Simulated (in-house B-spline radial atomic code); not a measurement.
# Cm: a fraction of an electron moved 5d → 7p, part 3 of 3

How does the M06-2X energy of Cm change when part of an electron is moved 5d → 7p?

Calculated with an in-house B-spline radial atomic code; scalar-relativistic (X2C) M06-2X, spin-polarised. How does the M06-2X energy of Cm change when part of an electron is moved 5d → 7p?

**8. 0.75 electron moved 5d → 7p**

The run's settings:

```ini
Z = 96
electrons = 96.0
configuration = [Xe] 4f14 5d9.25 5f7 6s2 6p6 6d1 7s2 7p0.75
hamiltonian = x2c
method = m062x
spin_polarised = True
nucleus = fermi
rms_radius = 5.815319278795736
mass_number = 247
atomic_mass = 247.070352678
speed_of_light = 137.035999084
```

From the record:

```text
status: converged
warnings: ["restarted with heavier damping", "states collapsed into the nucleus by a negative tau potential were left out of the aufbau"]
scf [iteration, energy, orbital gradient]:
  - [1, -31235.8951151, 0.329]
  - [2, -31235.9321552, 0.00474]
  - [3, -31235.9325441, 0.00342]
  - [4, -31235.9327289, 0.00274]
  - [5, -31235.9328282, 0.00238]
  - [6, -31235.9328878, 0.00207]
  - [7, -31235.932927, 0.0018]
  - [8, -31235.9329543, 0.00156]
  - [9, -31235.9329743, 0.00137]
  - [10, -31235.9329894, 0.00124]
  - [11, -31235.9330009, 0.00112]
  - [12, -31235.9330098, 0.00101]
  - [13, -31235.9330168, 0.000912]
  - [14, -31235.9330223, 0.000819]
  - [15, -31235.9330267, 0.000735]
  - [16, -31235.9330302, 0.000658]
  - [17, -31235.9330412, 0.000561]
  - [18, -31235.9330438, 0.000533]
  - [19, -31235.9329802, 0.00281]
  - [20, -31235.9329862, 0.00257]
  - [21, -31235.9300645, 0.0106]
  - [22, -31235.9328924, 0.00254]
  - [23, -31235.9330445, 0.000335]
  - [24, -31235.9330448, 0.000339]
  - [25, -31235.9330449, 0.000847]
  - [26, -31235.9330464, 0.000725]
  - [27, -31235.933046, 0.000297]
  - [28, -31235.933046, 0.000354]
  - [29, -31235.933046, 0.000328]
  - [30, -31235.933046, 0.000266]
  - [31, -31235.933046, 0.000253]
  - [32, -31235.933046, 0.000244]
  - [33, -31235.9330459, 2.93e-05]
  - [34, -31235.9330459, 2.24e-05]
  - [35, -31235.9330459, 1.86e-05]
  - [36, -31235.9330459, 2.51e-05]
  - [37, -31235.9330459, 1.14e-05]
  - [38, -31235.9330459, 3.87e-06]
  - [39, -31235.9330459, 4.85e-06]
  - [40, -31235.9330459, 5.23e-07]
energy [hartree]: {"total": -31235.9330459, "kinetic": 39193.2379266, "nuclear": -81489.3970448, "coulomb": 11589.389888, "exact_exchange": -279.167758058, "xc": -249.996057626}
orbitals [hartree, bohr; first row names the columns]:
  - ["name", "occ", "eps", "<r>"]
  - ["1s up", 1.0, -4726.2037, 0.011834]
  - ["1s down", 1.0, -4726.2035, 0.011834]
  - ["2s up", 1.0, -901.14643, 0.052649]
  - ["2s down", 1.0, -901.1373, 0.052649]
  - ["2p up", 3.0, -744.91849, 0.049728]
  - ["2p down", 3.0, -744.90779, 0.049728]
  - ["3s up", 1.0, -232.43398, 0.13804]
  - ["3s down", 1.0, -232.39435, 0.13804]
  - ["3p up", 3.0, -189.18573, 0.14258]
  - ["3p down", 3.0, -189.13949, 0.14257]
  - ["3d up", 5.0, -150.86661, 0.1311]
  - ["3d down", 5.0, -150.8108, 0.13108]
  - ["4s up", 1.0, -61.770674, 0.2991]
  - ["4s down", 1.0, -61.727977, 0.2991]
  - ["4p up", 3.0, -47.50267, 0.32227]
  - ["4p down", 3.0, -47.4593, 0.32224]
  - ["4d up", 5.0, -33.027876, 0.33507]
  - ["4d down", 5.0, -32.977522, 0.33499]
  - ["5s up", 1.0, -14.719744, 0.6131]
  - ["5s down", 1.0, -14.586098, 0.61208]
  - ["5p up", 3.0, -10.073303, 0.68896]
  - ["5p down", 3.0, -9.8789034, 0.68723]
  - ["4f up", 7.0, -18.379751, 0.3273]
  - ["4f down", 7.0, -18.304238, 0.32737]
  - ["5d up", 5.0, -5.1593141, 0.80569]
  - ["5d down", 4.25, -4.8010849, 0.80334]
  - ["5f up", 7.0, -0.71085743, 1.1498]
  - ["6s up", 1.0, -2.5951695, 1.3283]
  - ["6s down", 1.0, -2.4221003, 1.34]
  - ["6p up", 3.0, -1.3567904, 1.603]
  - ["6p down", 3.0, -1.2042631, 1.6422]
  - ["6d up", 1.0, -0.12246192, 2.8201]
  - ["7s up", 1.0, -0.2701798, 3.6949]
  - ["7s down", 1.0, -0.22948448, 3.7894]
  - ["7p up", 0.75, -0.060745823, 5.243]
sum_r [bohr^k]: {"-1": 898.5361, "1": 60.81997, "2": 112.8316}
energy_minus_base [hartree]: 3.50686406
```

Wall time 3.7 s (1 thread, shared host).

**9. 0.875 electron moved 5d → 7p**

The settings differ from step 8 so:

```diff
@@ -2,3 +2,3 @@
 electrons = 96.0
-configuration = [Xe] 4f14 5d9.25 5f7 6s2 6p6 6d1 7s2 7p0.75
+configuration = [Xe] 4f14 5d9.125 5f7 6s2 6p6 6d1 7s2 7p0.875
 hamiltonian = x2c
```

From the record:

```text
status: converged
warnings: ["states collapsed into the nucleus by a negative tau potential were left out of the aufbau"]
scf [iteration, energy, orbital gradient]:
  - [1, -31235.3011452, 0.329]
  - [2, -31235.3382839, 0.00499]
  - [3, -31235.338954, 0.00252]
  - [4, -31235.3390729, 0.00168]
  - [5, -31235.3391562, 0.000794]
  - [6, -31235.339171, 0.00043]
  - [7, -31235.3391743, 0.000533]
  - [8, -31235.3391723, 0.00041]
  - [9, -31235.3391698, 0.000492]
  - [10, -31235.3391735, 0.000545]
  - [11, -31235.3384069, 0.00754]
  - [12, -31235.3391526, 0.00189]
  - [13, -31235.3361437, 0.014]
  - [14, -31235.3098272, 0.0454]
  - [15, -31235.3369271, 0.0118]
  - [16, -31235.3390942, 0.00279]
  - [17, -31235.2883417, 0.0447]
  - [18, -31235.339065, 0.00235]
  - [19, -31235.3358898, 0.0157]
  - [20, -31235.3391473, 0.00184]
  - [21, -31235.3391028, 0.00412]
  - [22, -31235.3389696, 0.0036]
  - [23, -31235.3391778, 0.000586]
  - [24, -31235.3391808, 0.000269]
  - [25, -31235.3391813, 0.000173]
  - [26, -31235.3391815, 0.000181]
  - [27, -31235.3391816, 0.00018]
  - [28, -31235.3391813, 0.000198]
  - [29, -31235.3391817, 0.000148]
  - [30, -31235.3391827, 0.000466]
  - [31, -31235.3391824, 0.000162]
  - [32, -31235.3391801, 0.00126]
  - [33, -31235.3390459, 0.00389]
  - [34, -31235.3264735, 0.0249]
  - [35, -31235.3391726, 0.00152]
  - [36, -31235.3391817, 0.000689]
  - [37, -31235.3391717, 0.00156]
  - [38, -31235.3390994, 0.00414]
  - [39, -31235.3389547, 0.00442]
  - [40, -31235.3391824, 0.000212]
  - [41, -31235.3391823, 0.000183]
  - [42, -31235.3391816, 0.000382]
  - [43, -31235.3391795, 0.00149]
  - [44, -31235.3391792, 0.00164]
  - [45, -31235.3391789, 0.00138]
  - "... 17 more rows left out ..."
energy [hartree]: {"total": -31235.3391832, "kinetic": 39192.7185991, "nuclear": -81483.4693541, "coulomb": 11584.4750829, "exact_exchange": -279.10209877, "xc": -249.961412417}
orbitals [hartree, bohr; first row names the columns]:
  - ["name", "occ", "eps", "<r>"]
  - ["1s up", 1.0, -4726.2668, 0.011834]
  - ["1s down", 1.0, -4726.2665, 0.011834]
  - ["2s up", 1.0, -901.21061, 0.052649]
  - ["2s down", 1.0, -901.20025, 0.052649]
  - ["2p up", 3.0, -744.98275, 0.049728]
  - ["2p down", 3.0, -744.97055, 0.049728]
  - ["3s up", 1.0, -232.49412, 0.13804]
  - ["3s down", 1.0, -232.45303, 0.13804]
  - ["3p up", 3.0, -189.24588, 0.14258]
  - ["3p down", 3.0, -189.19808, 0.14257]
  - ["3d up", 5.0, -150.92748, 0.1311]
  - ["3d down", 5.0, -150.86964, 0.13108]
  - ["4s up", 1.0, -61.829566, 0.2991]
  - ["4s down", 1.0, -61.784341, 0.2991]
  - ["4p up", 3.0, -47.561366, 0.32226]
  - ["4p down", 3.0, -47.515266, 0.32223]
  - ["4d up", 5.0, -33.086484, 0.33506]
  - ["4d down", 5.0, -33.032674, 0.33499]
  - ["5s up", 1.0, -14.775081, 0.61297]
  - ["5s down", 1.0, -14.635633, 0.61192]
  - ["5p up", 3.0, -10.126917, 0.68868]
  - ["5p down", 3.0, -9.9235204, 0.6869]
  - ["4f up", 7.0, -18.43824, 0.32728]
  - ["4f down", 7.0, -18.359905, 0.32734]
  - ["5d up", 5.0, -5.2097395, 0.80488]
  - ["5d down", 4.125, -4.8312013, 0.80275]
  - ["5f up", 7.0, -0.75090686, 1.1416]
  - ["6s up", 1.0, -2.6287578, 1.3252]
  - ["6s down", 1.0, -2.4506105, 1.3378]
  - ["6p up", 3.0, -1.3833909, 1.5964]
  - ["6p down", 3.0, -1.2283557, 1.6366]
  - ["6d up", 1.0, -0.13526184, 2.7703]
  - ["7s up", 1.0, -0.28167483, 3.6648]
  - ["7s down", 1.0, -0.23523892, 3.7472]
  - ["7p up", 0.875, -0.069598479, 5.1035]
sum_r [bohr^k]: {"-1": 898.4746, "1": 61.02243, "2": 113.7485}
energy_minus_base [hartree]: 4.10072669
```

Wall time 2.1 s (1 thread, shared host).

**10. 1 electron moved 5d → 7p**

The settings differ from step 9 so:

```diff
@@ -2,3 +2,3 @@
 electrons = 96.0
-configuration = [Xe] 4f14 5d9.125 5f7 6s2 6p6 6d1 7s2 7p0.875
+configuration = [Xe] 4f14 5d9 5f7 6s2 6p6 6d1 7s2 7p1
 hamiltonian = x2c
```

From the record:

```text
status: converged
warnings: ["restarted with heavier damping", "states collapsed into the nucleus by a negative tau potential were left out of the aufbau"]
scf [iteration, energy, orbital gradient]:
  - [1, -31234.7045135, 0.329]
  - [2, -31234.7417699, 0.0053]
  - [3, -31234.7421253, 0.00373]
  - [4, -31234.7423087, 0.0029]
  - [5, -31234.7424131, 0.00243]
  - [6, -31234.7424777, 0.00204]
  - [7, -31234.7425204, 0.00176]
  - [8, -31234.7425499, 0.00152]
  - [9, -31234.7425709, 0.00132]
  - [10, -31234.7425862, 0.00114]
  - [11, -31234.7425976, 0.000985]
  - [12, -31234.742606, 0.000867]
  - [13, -31234.7426124, 0.000762]
  - [14, -31234.7426173, 0.000669]
  - [15, -31234.742621, 0.000586]
  - [16, -31234.7426239, 0.000513]
  - [17, -31234.7426322, 0.000561]
  - [18, -31234.7426336, 0.000564]
  - [19, -31234.7426351, 0.000239]
  - [20, -31234.7421585, 0.00375]
  - [21, -31234.7422337, 0.00334]
  - [22, -31234.7423653, 0.00345]
  - [23, -31234.7423393, 0.00278]
  - [24, -31234.7426265, 0.000978]
  - [25, -31234.7426252, 0.00103]
  - [26, -31234.7426331, 0.000789]
  - [27, -31234.7426344, 0.0008]
  - [28, -31234.7426344, 0.000323]
  - [29, -31234.7426352, 0.000212]
  - [30, -31234.7426354, 0.000176]
  - [31, -31234.7426354, 7.95e-05]
  - [32, -31234.7426353, 8.97e-05]
  - [33, -31234.7426355, 4.23e-05]
  - [34, -31234.7426355, 7.13e-05]
  - [35, -31234.7426355, 5.81e-05]
  - [36, -31234.7426355, 4.35e-05]
  - [37, -31234.7426355, 1.43e-05]
  - [38, -31234.7426355, 5.85e-06]
  - [39, -31234.7426355, 1.49e-06]
  - [40, -31234.7426355, 6.8e-07]
energy [hartree]: {"total": -31234.7426355, "kinetic": 39192.1982472, "nuclear": -81477.5298942, "coulomb": 11579.5543778, "exact_exchange": -279.038834683, "xc": -249.926531634}
orbitals [hartree, bohr; first row names the columns]:
  - ["name", "occ", "eps", "<r>"]
  - ["1s up", 1.0, -4726.3299, 0.011834]
  - ["1s down", 1.0, -4726.3295, 0.011834]
  - ["2s up", 1.0, -901.27495, 0.052649]
  - ["2s down", 1.0, -901.26337, 0.052649]
  - ["2p up", 3.0, -745.04717, 0.049728]
  - ["2p down", 3.0, -745.03347, 0.049728]
  - ["3s up", 1.0, -232.55444, 0.13804]
  - ["3s down", 1.0, -232.51189, 0.13804]
  - ["3p up", 3.0, -189.30621, 0.14258]
  - ["3p down", 3.0, -189.25685, 0.14257]
  - ["3d up", 5.0, -150.98853, 0.1311]
  - ["3d down", 5.0, -150.92865, 0.13108]
  - ["4s up", 1.0, -61.888629, 0.29909]
  - ["4s down", 1.0, -61.840866, 0.29909]
  - ["4p up", 3.0, -47.620228, 0.32226]
  - ["4p down", 3.0, -47.571387, 0.32223]
  - ["4d up", 5.0, -33.145255, 0.33505]
  - ["4d down", 5.0, -33.087975, 0.33498]
  - ["5s up", 1.0, -14.830541, 0.61284]
  - ["5s down", 1.0, -14.685364, 0.61176]
  - ["5p up", 3.0, -10.180628, 0.6884]
  - ["5p down", 3.0, -9.9682756, 0.68656]
  - ["4f up", 7.0, -18.496888, 0.32726]
  - ["4f down", 7.0, -18.415726, 0.32731]
  - ["5d up", 5.0, -5.2602178, 0.80407]
  - ["5d down", 4.0, -4.8613393, 0.80215]
  - ["5f up", 7.0, -0.79104609, 1.1338]
  - ["6s up", 1.0, -2.6622675, 1.322]
  - ["6s down", 1.0, -2.4789126, 1.3355]
  - ["6p up", 3.0, -1.4098687, 1.59]
  - ["6p down", 3.0, -1.2522837, 1.631]
  - ["6d up", 1.0, -0.14814695, 2.7229]
  - ["7s up", 1.0, -0.29285169, 3.6332]
  - ["7s down", 1.0, -0.24081882, 3.7075]
  - ["7p up", 1.0, -0.078239244, 4.9845]
sum_r [bohr^k]: {"-1": 898.413, "1": 61.2172, "2": 114.6006}
energy_minus_base [hartree]: 4.69727437
```

It took 3.7 s on 1 thread, shared host.

**11. The energy along the path**

What follows sums up all 3 parts.

| fraction | energy change (eV) | less the straight line (eV) | level 5d down (eV) | level 7p up (eV) | sum of <r²> (bohr²) |
| --- | --- | --- | --- | --- | --- |
| 0 | 0.0000 | 0.0000 | -125.82 | empty | 101.31 |
| 0.125 | 15.7151 | -0.2624 | -126.60 | -0.545 | 105.32 |
| 0.25 | 31.5098 | -0.4450 | -127.39 | -0.730 | 107.38 |
| 0.375 | 47.3793 | -0.5530 | -128.19 | -0.942 | 109.12 |
| 0.5 | 63.3225 | -0.5871 | -129.01 | -1.168 | 110.61 |
| 0.625 | 79.3386 | -0.5485 | -129.83 | -1.408 | 111.82 |
| 0.75 | 95.4266 | -0.4379 | -130.64 | -1.653 | 112.83 |
| 0.875 | 111.5865 | -0.2555 | -131.46 | -1.894 | 113.75 |
| 1 | 127.8193 | 0.0000 | -132.28 | -2.129 | 114.60 |

From fraction 0 to 1 the energy changes by 127.819 eV. It sags under the straight line by up to 0.59 eV (at 0.5). Slater's transition state, the slope from the orbital energies at fraction 0.5 (Janak's theorem), gives 127.839 eV for the whole step. Here exact exchange is taken at spherical fractional occupations, which leaves self-interaction in open p, d and f shells; that spoils the energies somewhat, at whole numbers too.
